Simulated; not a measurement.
# SiIr3Ru: from a guess to a relaxed structure

Where does this trial cell of SiIr3Ru go when cell and atoms are let free?

Program: an electronic-structure code. Level of theory: DFT PBE, scalar-relativistic, plane waves, PAW. These are calculated values, not measurements.

1 further run of the same task is left out (it didn't finish).

## 1. The structure to begin with

The structure is cubic, space group Pm-3m (No. 221). The conventional cell has a = 4.005 Å, b = 4.005 Å, c = 4.005 Å, α = 90.00°, β = 90.00°, γ = 90.00°. Si (site symmetry m-3m) has 6 Ir at 2.00 Å as nearest neighbours. Ru (site symmetry m-3m) has 12 Ir at 2.83 Å as nearest neighbours. Ir (site symmetry 4/mmm) is surrounded by 2 Si at 2.00 Å.

As a file:

```xyz
5
Lattice="4.0046 0.0000 0.0000 0.0000 4.0046 0.0000 0.0000 0.0000 4.0046" Properties=species:S:1:pos:R:3 pbc="T T T"
Si    0.0000    0.0000    0.0000
Ru    2.0023    2.0023    2.0023
Ir    2.0023    0.0000    0.0000
Ir    0.0000    2.0023    0.0000
Ir    0.0000    0.0000    2.0023
```

The cell is invented: species swapped into a database cell of SrHfO3 (Pm-3m, No. 221), with Ru on the Sr sites, Si on the Hf sites and Ir on the O sites. Its size is a rough estimate.

## 2. Probe: one point on a coarse mesh

input.yaml

```yaml
crystal:
  lattice:
    - [4.00461648, 0.0, 0.0]
    - [0.0, 4.00461648, 0.0]
    - [0.0, 0.0, 4.00461648]
  atoms:
    - { symbol: Si, position: [0.0, 0.0, 0.0] }
    - { symbol: Ru, position: [0.5, 0.5, 0.5] }
    - { symbol: Ir, position: [0.5, 0.0, 0.0] }
    - { symbol: Ir, position: [0.0, 0.5, 0.0] }
    - { symbol: Ir, position: [0.0, 0.0, 0.5] }
basis:
  ecutwfc: 420
kpoints:
  mp_grid: { grid: [4, 4, 4] }
hamiltonian:
  xc: pbe
scf:
  occupations: { method: gaussian, width: 0.1 }
  lower_state_search: "off"
output:
  forces: true
  stress: true
  eigenvalues: true
```

Launch:

```
$ dft run input.yaml --threads 1 --pin off --max-ram 2560MiB --backend cpu --events-out ev --progress --plain --runs-dir out
```

The program printed (excerpt; [...] marks lines left out):

```text
Warning: RAYON_NUM_THREADS=1 ignored (pool sized by the plan → 1); use --threads N
[...]
Pseudopotentials: kind: paw
Pseudopotential: Si, paw, valence charge 4, recommended cutoff 420 eV (normal), Si.paw
Pseudopotential: Ru, paw, valence charge 16, recommended cutoff 420 eV (normal), Ru.paw
Pseudopotential: Ir, paw, valence charge 17, recommended cutoff 420 eV (normal), Ir.paw
Functional definition: PBE
[...]
Crystal: 5 atoms, lattice volume = 64.222 Å³
Basis set: ecut = 420 eV, 1237 PW (Γ), exchange–correlation on 54×54×54 points (8 copies of the dense FFT grid, shifted against one another)
Bands: 43, of which v1, the nominal top of the filled ones, is band 36 counted from 1 (35 counted from 0)
Symmetry: 48 space group operations
[...]
SCF converged after 7 iterations
Free energy (F): -42310.831844 eV
[...]
E sigma→0 (E₀):  -42310.819423 eV
Entropy (-TS):   -0.024841 eV (-4.968 meV/atom)
Fermi energy:    24.423555 eV
[...]
--- Forces (eV/Å), atoms counted from 1 ---
  atom   1  Si    -0.00000000     0.00000000     0.00000000
  atom   2  Ru     0.00000000     0.00000000     0.00000000
  atom   3  Ir    -0.00000000    -0.00000000     0.00000000
  atom   4  Ir     0.00000000     0.00000000     0.00000000
  atom   5  Ir     0.00000000     0.00000000     0.00000000
[...]
--- Stress (GPa, compression-positive) ---
       90.112889       0.000000       0.000000
        0.000000      90.112889       0.000000
        0.000000       0.000000      90.112889
  P = ⅓ Tr σ = 90.1129 GPa (901.129 kbar)
--- Band table (eV; the first three rows and the last of 10) ---
[...]
```

It took 2 s on 1 thread of Arm Neoverse V2, shared host; peak memory 0.32 GiB.

The probe gives pressure 90.1 GPa, largest force 0.00 eV/Å, gap on this mesh none (metal). A cheap, loose relaxation comes first.

## 3. Rough relaxation on the coarse mesh

Edit input.yaml of step 2 so:

```diff
@@ -24 +24,6 @@
   eigenvalues: true
+relax:
+  adjacent_minimum: "off"
+  f_tol: 0.04
+  max_steps: 70
+  cell: { stress_tol: 0.4 }
```

Launch:

```
$ dft run input.yaml --threads 1 --pin off --max-ram 2560MiB --backend cpu --events-out ev --progress --plain --runs-dir out
```

The program printed:

```text
Warning: RAYON_NUM_THREADS=1 ignored (pool sized by the plan → 1); use --threads N
Engine: dft, aarch64-unknown-linux-gnu
Pseudopotentials: kind: paw
Pseudopotential: Si, paw, valence charge 4, recommended cutoff 420 eV (normal), Si.paw
Pseudopotential: Ru, paw, valence charge 16, recommended cutoff 420 eV (normal), Ru.paw
Pseudopotential: Ir, paw, valence charge 17, recommended cutoff 420 eV (normal), Ir.paw
Functional definition: PBE
  parameter kappa = 0.804
  parameter beta = 0.06672455060314922
  exchange = pbe_x(kappa = kappa, mu = beta*pi^2/3)
  correlation = pbe_c(beta = beta)
Crystal: 5 atoms, lattice volume = 64.222 Å³
Basis set: ecut = 420 eV, 1237 PW (Γ), exchange–correlation on 54×54×54 points (8 copies of the dense FFT grid, shifted against one another)
Bands: 43, of which v1, the nominal top of the filled ones, is band 36 counted from 1 (35 counted from 0)
Symmetry: 48 space group operations
Space group: Pm-3m (ITA 221), of the structure as read, at distance tolerance 4.0e-5 Å
k-points: 10 of 64
Non-local potential: Si, projectors of the file, l = 0: 2, l = 1: 2, l = 2: 2
Non-local potential: Ru, projectors of the file, l = 0: 3, l = 1: 2, l = 2: 2, l = 3: 1
Non-local potential: Ir, projectors of the file, l = 0: 3, l = 1: 2, l = 2: 2, l = 3: 1
PAW form: soft (Blöchl's): semilocal exchange-correlation on the pseudo side does not see the compensation charge
PAW one-centre angular grid: Si, 110 points (default); XC on 64 Gauss nodes
PAW one-centre angular grid: Ru, 590 points (default); XC on 64 Gauss nodes
PAW one-centre angular grid: Ir, 590 points (default); XC on 64 Gauss nodes
Initial density: superposition of atomic densities (neutral atoms: chi_scale 0, normalization atom), corrected by the library's trained network
Initial wavefunctions: pseudopotential atomic-orbital guess
Functional: x = pbe(κ = 0.804, μ = 0.2195149727645171), c = pbe(β = 0.06672455060314922)
SCF iter   1: F=—  HF=-42310.907921 eV  |F-HF|=—  |Δ(HF+E_count)|=         —  Δρ=2.60e-2  dr2=7.73e-1  ethr=1.77e-3  ⟨swp⟩=5.8  Hψ=1668  notcnv=0  defer=1
preconditioner: auto → Resta (q_TF=auto, 2.774 Å⁻¹)  ε∞=14.5  [insulator: Δε(μ)=0.105 eV  Ē_g=7.884 eV  σ=0.100 eV  W_gap=0.54  n_scr=26 (ndim 8)  ℏωp=28.9 eV  f_vac=0.000  D(μ)=3.20/eV (n_scr^D=26)  ε∞_Penn≈14.5]
SCF iter   2: F=—  HF=-42310.847126 eV  |F-HF|=—  |Δ(HF+E_count)|=   6.08e-2  Δρ=1.15e-2  dr2=1.61e-1  ethr=1.09e-3  ⟨swp⟩=1.9  Hψ=524  notcnv=0  defer=2
SCF iter   3: F=—  HF=-42310.831743 eV  |F-HF|=—  |Δ(HF+E_count)|=   1.54e-2  Δρ=1.63e-3  dr2=1.08e-3  ethr=2.27e-4  ⟨swp⟩=1.3  Hψ=418  notcnv=0  defer=2
SCF iter   4: F=—  HF=-42310.831614 eV  |F-HF|=—  |Δ(HF+E_count)|=   1.29e-4  Δρ=4.60e-4  dr2=2.89e-4  ethr=1.52e-6  ⟨swp⟩=2.0  Hψ=664  notcnv=0  defer=2
SCF iter   5: F=—  HF=-42310.831590 eV  |F-HF|=—  |Δ(HF+E_count)|=   2.31e-5  Δρ=1.05e-4  dr2=8.47e-6  ethr=4.07e-7  ⟨swp⟩=1.1  Hψ=416  notcnv=0  defer=2
SCF iter   6: F=—  HF=-42310.831844 eV  |F-HF|=—  |Δ(HF+E_count)|=   2.53e-4  Δρ=2.15e-5  dr2=2.16e-7  ethr=1.19e-8  ⟨swp⟩=2.0  Hψ=641  notcnv=0  defer=2
SCF iter   7: F=-42310.831844 eV  HF=-42310.831844 eV  |F-HF|=2.58e-8  |Δ(HF+E_count)|=   6.21e-9  Δρ=5.39e-6  dr2=3.01e-8  ethr=1.41e-10  ⟨swp⟩=8.5  Hψ=1721  notcnv=0
SCF 1 converged in 7 iterations: F = -42310.831844 eV  dr2 = 3.01e-8
relax step   1: F+E_penalty+E_count = -42310.83184363 eV  Δ(F+E_penalty+E_count) = +0.000e0 eV  max|allowed force component| = 2.202e-28 eV/Å  Δτ_max = 0.0000 Å  P = +90.113 GPa  Ω = 64.222 Å³  (7 SCF iters, dr2 threshold 1.00e-7 eV, accepted)
Crystal: 5 atoms, lattice volume = 74.080 Å³
Basis set: ecut = 420 eV, 1419 PW (Γ), exchange–correlation on 54×54×54 points (8 copies of the dense FFT grid, shifted against one another)
Initial density: handed on by an earlier stage of this run
Initial wavefunctions: those handed on with the density
iter 1 solved again at ethr=1.95e-3 eV; its pass at ethr=3.10e-3 eV (dr2=1.38e0 eV) is discarded
SCF iter   1: F=—  HF=-42314.421738 eV  |F-HF|=—  |Δ(HF+E_count)|=         —  Δρ=2.64e-2  dr2=1.39e0  ethr=1.95e-3  ⟨swp⟩=1.0  Hψ=1902  notcnv=0
preconditioner: auto → Kerker (q_TF=auto, 2.709 Å⁻¹)  [metal: Δε(μ)=0.098 eV  Ē_g=6.627 eV  σ=0.100 eV  W_gap=0.48  n_scr=26 (ndim 8)  ℏωp=26.9 eV  f_vac=0.000  D(μ)=5.44/eV (n_scr^D=56)]
SCF iter   2: F=—  HF=-42314.316746 eV  |F-HF|=—  |Δ(HF+E_count)|=   1.05e-1  Δρ=1.40e-2  dr2=4.44e-1  ethr=1.95e-3  ⟨swp⟩=1.0  Hψ=430  notcnv=0
SCF iter   3: F=—  HF=-42314.264897 eV  |F-HF|=—  |Δ(HF+E_count)|=   5.18e-2  Δρ=4.11e-3  dr2=1.37e-2  ethr=6.25e-4  ⟨swp⟩=1.9  Hψ=508  notcnv=0  defer=4
SCF iter   4: F=—  HF=-42314.264570 eV  |F-HF|=—  |Δ(HF+E_count)|=   3.27e-4  Δρ=1.89e-3  dr2=6.20e-3  ethr=1.94e-5  ⟨swp⟩=2.2  Hψ=659  notcnv=0  defer=4
SCF iter   5: F=—  HF=-42314.264228 eV  |F-HF|=—  |Δ(HF+E_count)|=   3.42e-4  Δρ=9.12e-4  dr2=1.45e-3  ethr=8.73e-6  ⟨swp⟩=1.0  Hψ=418  notcnv=0  defer=4
SCF iter   6: F=—  HF=-42314.264119 eV  |F-HF|=—  |Δ(HF+E_count)|=   1.09e-4  Δρ=2.20e-4  dr2=8.34e-5  ethr=2.05e-6  ⟨swp⟩=1.1  Hψ=421  notcnv=0  defer=4
SCF iter   7: F=—  HF=-42314.264579 eV  |F-HF|=—  |Δ(HF+E_count)|=   4.60e-4  Δρ=1.60e-5  dr2=1.64e-7  ethr=7.04e-10  ⟨swp⟩=8.4  Hψ=1914  notcnv=0
SCF iter   8: F=-42314.264578 eV  HF=-42314.264579 eV  |F-HF|=4.63e-8  |Δ(HF+E_count)|=   1.57e-8  Δρ=6.16e-6  dr2=5.46e-8  ethr=2.30e-10  ⟨swp⟩=1.6  Hψ=1113  notcnv=0
SCF 2 converged in 8 iterations: F = -42314.264578 eV  dr2 = 5.46e-8
relax step   2: F+E_penalty+E_count = -42314.26457848 eV  Δ(F+E_penalty+E_count) = -3.433e0 eV  max|allowed force component| = 9.953e-30 eV/Å  Δτ_max = 0.0000 Å  P = +28.732 GPa  Ω = 74.080 Å³  energy of the carried Pulay correction = -4.757e-3 eV  (8 SCF iters, dr2 threshold 5.00e-7 eV, accepted)
Crystal: 5 atoms, lattice volume = 79.800 Å³
Basis set: ecut = 420 eV, 1551 PW (Γ), exchange–correlation on 54×54×54 points (8 copies of the dense FFT grid, shifted against one another)
iter 1 solved again at ethr=7.45e-4 eV; its pass at ethr=3.10e-3 eV (dr2=5.29e-1 eV) is discarded
SCF iter   1: F=—  HF=-42314.941369 eV  |F-HF|=—  |Δ(HF+E_count)|=         —  Δρ=1.57e-2  dr2=5.30e-1  ethr=7.45e-4  ⟨swp⟩=1.0  Hψ=1834  notcnv=0
preconditioner: auto → Kerker (q_TF=auto, 2.676 Å⁻¹)  [metal: Δε(μ)=0.030 eV  Ē_g=6.065 eV  σ=0.100 eV  W_gap=0.16  n_scr=26 (ndim 8)  ℏωp=26.0 eV  f_vac=0.000  D(μ)=8.85/eV (n_scr^D=122)]
SCF iter   2: F=—  HF=-42314.909965 eV  |F-HF|=—  |Δ(HF+E_count)|=   3.14e-2  Δρ=7.74e-3  dr2=1.47e-1  ethr=7.45e-4  ⟨swp⟩=1.0  Hψ=430  notcnv=0
SCF iter   3: F=—  HF=-42314.896837 eV  |F-HF|=—  |Δ(HF+E_count)|=   1.31e-2  Δρ=1.56e-3  dr2=1.64e-3  ethr=2.06e-4  ⟨swp⟩=1.1  Hψ=432  notcnv=0
SCF iter   4: F=—  HF=-42314.896739 eV  |F-HF|=—  |Δ(HF+E_count)|=   9.80e-5  Δρ=5.70e-4  dr2=5.54e-4  ethr=2.31e-6  ⟨swp⟩=2.3  Hψ=747  notcnv=0
SCF iter   5: F=—  HF=-42314.896709 eV  |F-HF|=—  |Δ(HF+E_count)|=   3.04e-5  Δρ=1.39e-4  dr2=2.63e-5  ethr=7.80e-7  ⟨swp⟩=1.0  Hψ=426  notcnv=0
SCF iter   6: F=—  HF=-42314.897311 eV  |F-HF|=—  |Δ(HF+E_count)|=   6.02e-4  Δρ=3.41e-5  dr2=1.12e-6  ethr=3.71e-8  ⟨swp⟩=2.0  Hψ=450  notcnv=0
SCF iter   7: F=-42314.897311 eV  HF=-42314.897311 eV  |F-HF|=1.66e-7  |Δ(HF+E_count)|=   3.76e-8  Δρ=1.21e-5  dr2=2.08e-7  ethr=7.04e-10  ⟨swp⟩=6.1  Hψ=1521  notcnv=0
SCF 3 converged in 7 iterations: F = -42314.897311 eV  dr2 = 2.08e-7
relax step   3: F+E_penalty+E_count = -42314.89731081 eV  Δ(F+E_penalty+E_count) = -6.327e-1 eV  max|allowed force component| = 4.412e-29 eV/Å  Δτ_max = 0.0000 Å  P = +8.128 GPa  Ω = 79.800 Å³  energy of the carried Pulay correction = -7.222e-3 eV  (7 SCF iters, dr2 threshold 5.00e-7 eV, accepted)
[... 11 lines left out ...]
relax step   4: F+E_penalty+E_count = -42314.96793064 eV  Δ(F+E_penalty+E_count) = -7.062e-2 eV  max|allowed force component| = 3.159e-30 eV/Å  Δτ_max = 0.0000 Å  P = +1.210 GPa  Ω = 82.306 Å³  energy of the carried Pulay correction = -8.242e-3 eV  (6 SCF iters, dr2 threshold 5.00e-7 eV, accepted)
[... 12 lines left out ...]
relax step   5: F+E_penalty+E_count = -42314.96954222 eV  Δ(F+E_penalty+E_count) = -1.612e-3 eV  max|allowed force component| = 1.012e-29 eV/Å  Δτ_max = 0.0000 Å  P = -0.006 GPa  Ω = 82.789 Å³  energy of the carried Pulay correction = -8.434e-3 eV  (6 SCF iters, dr2 threshold 5.00e-7 eV, accepted)
[... 12 lines left out ...]
relax step   6: F+E_penalty+E_count = -42314.99917432 eV  Δ(F+E_penalty+E_count) = -2.963e-2 eV  max|allowed force component| = 2.252e-29 eV/Å  Δτ_max = 0.0000 Å  P = +0.839 GPa  Ω = 82.789 Å³  stress off target by 8.39e-1 GPa  SCF on the basis re-selected at this cell (its energy is not comparable with the rows above)  (6 SCF iters)
[... 12 lines left out ...]
relax step   7: F+E_penalty+E_count = -42315.00000124 eV  Δ(F+E_penalty+E_count) = -8.269e-4 eV  max|allowed force component| = 1.310e-29 eV/Å  Δτ_max = 0.0000 Å  P = +0.069 GPa  Ω = 83.124 Å³  energy of the carried Pulay correction = -1.196e-4 eV  (6 SCF iters, dr2 threshold 5.00e-7 eV, accepted)
iter 1 solved again at ethr=2.73e-7 eV; its pass at ethr=3.10e-3 eV (dr2=1.94e-4 eV) is discarded
SCF iter   1: F=—  HF=-42315.000082 eV  |F-HF|=—  |Δ(HF+E_count)|=         —  Δρ=1.47e-5  dr2=4.33e-8  ethr=2.73e-7  ⟨swp⟩=3.1  Hψ=2590  notcnv=0
eigensolver tolerance schedule: the retry pair's looser diagonalisation over-reported the residual by 4480.99 of it (diagonalisation noise at 0.65 of the residual, at the tolerance the schedule requests for it); recorded, not acted on — ethr = c·dr2/N_el stays at c = 1.0e-1
preconditioner: auto → Kerker (q_TF=auto, 2.658 Å⁻¹)  [metal: Δε(μ)=0.033 eV  Ē_g=5.808 eV  σ=0.100 eV  W_gap=0.18  n_scr=26 (ndim 8)  ℏωp=25.4 eV  f_vac=0.000  D(μ)=12.21/eV (n_scr^D=178)]
SCF iter   2: F=—  HF=-42315.000155 eV  |F-HF|=—  |Δ(HF+E_count)|=   7.28e-5  Δρ=7.44e-6  dr2=1.09e-8  ethr=6.10e-11  ⟨swp⟩=3.0  Hψ=999  notcnv=0
iter 3 did not close the SCF: its close was put off for the readings that it lacked (scf_convergence_deferred on its scf_iter line)
SCF iter   3: F=-42315.000155 eV  HF=-42315.000155 eV  |F-HF|=8.73e-11  |Δ(HF+E_count)|=  4.15e-10  Δρ=3.16e-6  dr2=1.90e-9  ethr=1.54e-11  ⟨swp⟩=2.2  Hψ=780  notcnv=0
iter 4 did not close the SCF: its close was put off for the readings that it lacked (scf_convergence_deferred on its scf_iter line)
SCF iter   4: F=-42315.000155 eV  HF=-42315.000155 eV  |F-HF|=3.64e-11  |Δ(HF+E_count)|=  3.27e-10  Δρ=2.75e-7  dr2=5.78e-11  ethr=2.67e-12  ⟨swp⟩=2.1  Hψ=649  notcnv=0
iter 5 did not close the SCF: its close was put off for the readings that it lacked (scf_convergence_deferred on its scf_iter line)
SCF iter   5: F=-42315.000155 eV  HF=-42315.000155 eV  |F-HF|=1.46e-11  |Δ(HF+E_count)|=    0.00e0  Δρ=1.10e-7  dr2=1.22e-11  ethr=1.00e-12  ⟨swp⟩=1.0  Hψ=430  notcnv=0
iter 6 did not close the SCF: its close was put off for the readings that it lacked (scf_convergence_deferred on its scf_iter line)
SCF iter   6: F=-42315.000155 eV  HF=-42315.000155 eV  |F-HF|=7.28e-12  |Δ(HF+E_count)|=  1.46e-11  Δρ=2.82e-8  dr2=4.92e-13  ethr=1.00e-12  ⟨swp⟩=1.0  Hψ=430  notcnv=0
SCF iter   7: F=-42315.000155 eV  HF=-42315.000155 eV  |F-HF|=1.46e-11  |Δ(HF+E_count)|=  7.28e-12  Δρ=7.39e-9  dr2=2.95e-14  ethr=1.00e-12  ⟨swp⟩=1.2  Hψ=928  notcnv=0
SCF 8 converged in 7 iterations: F = -42315.000155 eV  dr2 = 2.95e-14
relax step   8: F+E_penalty+E_count = -42315.00015469 eV  Δ(F+E_penalty+E_count) = -1.535e-4 eV  max|allowed force component| = 1.281e-29 eV/Å  Δτ_max = 0.0000 Å  P = +0.063 GPa  Ω = 83.124 Å³  stress off target by 6.32e-2 GPa  SCF on the basis re-selected at this cell (its energy is not comparable with the rows above)  (7 SCF iters)
basis re-selected at this cell: Δ(F+E_penalty+E_count) = -1.535e-4 eV, ΔP = -0.005 GPa vs the last step (what re-selecting the basis moved, of the pressure what is left beyond the Pulay correction that the steps carried, after the strain that the cell walked since its last selection, with what the two solves' SCF thresholds leave and, on support functions, any second-order correction that the steps lacked; it is no measure of the basis error at this ecutwfc). This SCF's stress stands 6.32e-2 GPa from its target on what of the cell is left free (relax.cell.stress_tol is 4.00e-1 GPa) and its largest allowed force component is 1.28e-29 eV/Å (relax.f_tol is 4.00e-2 eV/Å): within both
SCF converged after 7 iterations
Free energy (F): -42315.000155 eV
Harris-Foulkes:  -42315.000155 eV  (|F-HF|=1.46e-11)
Internal energy: -42314.939108 eV  (E = F + TS)
E sigma→0 (E₀):  -42314.969631 eV
Entropy (-TS):   -0.061047 eV (-12.209 meV/atom)
Fermi energy:    17.512102 eV
--- Per-component energies (eV) ---
  E_band       = -716.157532
  E_kinetic    = 2427.737591
  E_local      = -6055.673730  (includes V_loc(G=0)·N_el)
  E_nonlocal   = 595.431452
  E_hartree    = 2210.503354
  E_xc         = -1046.001700
  E_vxc        = -1180.786621  (∫ρ·V_xc dr)
  E_paw        = -31646.882535  (= ΣΔE_a)
  E_vpaw       = -923.872933  (= ΣTr[D̂ρ^β])
  E_aug_tail   = 0.000000  (compensation charges beyond the density's cutoff)
  E_ewald      = -8800.053539
  E_smearing   = -0.061047  (= −TS)
  E_closure    = 0.000000  (closes the sum)
  Σ components = -42315.000155   (vs F -42315.000155, Δ=0.00e0)
--- Forces (eV/Å), atoms counted from 1 ---
  atom   1  Si     0.00000000    -0.00000000    -0.00000000
  atom   2  Ru    -0.00000000    -0.00000000    -0.00000000
  atom   3  Ir    -0.00000000     0.00000000    -0.00000000
  atom   4  Ir     0.00000000     0.00000000     0.00000000
  atom   5  Ir    -0.00000000     0.00000000    -0.00000000
  max |Σ_I F_I| component: 2.01e-29 eV/Å
--- Stress (GPa, compression-positive) ---
        0.063215       0.000000       0.000000
        0.000000       0.063215      -0.000000
        0.000000      -0.000000       0.063215
  P = ⅓ Tr σ = 0.0632 GPa (0.632 kbar)
--- Band table (eV; the first three rows and the last of 10) ---
  k-point 0: bands = ["-74.4999", "-74.4901", "-74.4901", "-54.7173", "-31.7535", "-31.7535", "-31.7535", "-31.2679", "-31.2679", "-31.2679", "-31.2594", "-31.2594", "-31.2594", "-24.6825", "-24.6825", "-24.6825", "5.1979", "11.4139", "12.3179", "12.3179", "12.3179", "13.0603", "13.0603", "14.7619", "14.7619", "15.1030", "15.1030", "15.1030", "15.8242", "15.8242", "15.8242", "17.5467", "17.5467", "17.5467", "17.6425", "17.6425", "17.7507", "18.3718", "18.3718", "18.3718", "22.1904", "22.1904", "23.4184"]
  k-point 1: bands = ["-74.4985", "-74.4911", "-74.4901", "-54.7173", "-31.7522", "-31.7508", "-31.7508", "-31.2737", "-31.2684", "-31.2684", "-31.2616", "-31.2616", "-31.2598", "-24.6839", "-24.6828", "-24.6828", "5.6730", "11.7307", "12.4808", "12.5005", "12.5700", "12.5700", "13.4403", "13.5197", "14.7089", "14.7089", "14.8041", "14.8251", "15.4364", "15.4364", "16.0015", "17.2269", "17.4492", "17.5055", "17.5055", "17.5477", "17.5970", "18.3740", "18.9043", "18.9043", "21.4768", "22.4708", "23.3498"]
  k-point 2: bands = ["-74.4966", "-74.4926", "-74.4901", "-54.7173", "-31.7509", "-31.7481", "-31.7481", "-31.2795", "-31.2694", "-31.2694", "-31.2634", "-31.2634", "-31.2602", "-24.6853", "-24.6831", "-24.6831", "6.3299", "10.6871", "12.6864", "13.0887", "13.0930", "13.0930", "13.1464", "13.7439", "13.7439", "14.2251", "14.5088", "14.8474", "15.4246", "16.0016", "16.0016", "16.4050", "16.5914", "16.5914", "16.9533", "17.5382", "17.5487", "18.3763", "19.8620", "19.8620", "20.9778", "22.9314", "23.2341"]
  k-point 9: bands = ["-74.4926", "-74.4926", "-74.4926", "-54.7172", "-31.8841", "-31.6832", "-31.6832", "-31.3270", "-31.3270", "-31.3270", "-31.2131", "-31.2131", "-31.2131", "-24.6834", "-24.6834", "-24.6834", "9.7065", "9.7065", "9.7065", "9.8836", "12.9649", "13.9803", "13.9803", "13.9803", "14.7222", "14.7222", "14.7222", "15.6307", "15.6307", "17.2305", "17.2305", "17.2305", "17.4004", "17.4004", "17.4004", "17.4591", "17.4591", "17.4591", "18.0578", "18.0578", "20.5686", "20.5686", "20.5686"]
--- Relaxed structure (6 steps of the walk, 6 accepted, 2 SCFs on fresh bases) ---
  F+E_penalty+E_count = -42315.00015469 eV   max|allowed force component| = 1.281e-29 eV/Å   (the final SCF, on the basis selected at the relaxed cell)
  cell:  # Å, volume = 83.1240 Å³
    - [4.364242126256768, -6.941372507895663e-34, -9.950638046000717e-34]
    - [-1.8055593228630338e-34, 4.364242126256768, 0.0]
    - [-9.950638046000717e-34, 0.0, 4.364242126256768]
  atoms:
    - { symbol: Si, position: [3.167708725763181e-33, -2.9496882871480934e-34, -1.2824731683250714e-34] }
    - { symbol: Ru, position: [0.5, 0.5, 0.5] }
    - { symbol: Ir, position: [0.5, 2.8214409703150272e-34, 1.9237097524877168e-34] }
    - { symbol: Ir, position: [-1.1285763881256233e-33, 0.5, -1.9237097524876727e-34] }
    - { symbol: Ir, position: [-1.0259785346548506e-34, -1.025978534660381e-34, 0.5] }
```

It took 19 s on 1 thread of Arm Neoverse V2, shared host; peak memory 0.36 GiB.

Relaxation path:

```
step  E - E(step 1) (eV/cell)  largest force component (eV/Å)  pressure (GPa)  volume (Å³)
   1                   0.0000                          0.0000           90.11        64.22
   2                  -3.4327                          0.0000           28.73        74.08
   3                  -4.0655                          0.0000            8.13        79.80
   4                  -4.1361                          0.0000            1.21        82.31
   5                  -4.1377                          0.0000           -0.01        82.79
   6                  -4.1673                          0.0000            0.84        82.79
   7                  -4.1682                          0.0000            0.07        83.12
   8                  -4.1683                          0.0000            0.06        83.12
```

Step 1 is the start. Steps 6, 8 each repeat the geometry before them on a plane-wave basis chosen anew, so the energy can jump there without any move.

|  | before | after | change |
| --- | --- | --- | --- |
| a (Å) | 4.005 | 4.364 | +9.0 % |
| b (Å) | 4.005 | 4.364 | +9.0 % |
| c (Å) | 4.005 | 4.364 | +9.0 % |
| volume (Å³/atom) | 12.84 | 16.62 | +29.4 % |
| shortest distance (Å) | 2.002 | 2.182 | +9.0 % |
| space group (0.01 Å) | Pm-3m | Pm-3m | same |

The run keeps the 48 symmetry operations of the start, so it could not have lowered the symmetry.

(Continued in part 2 of 3.)
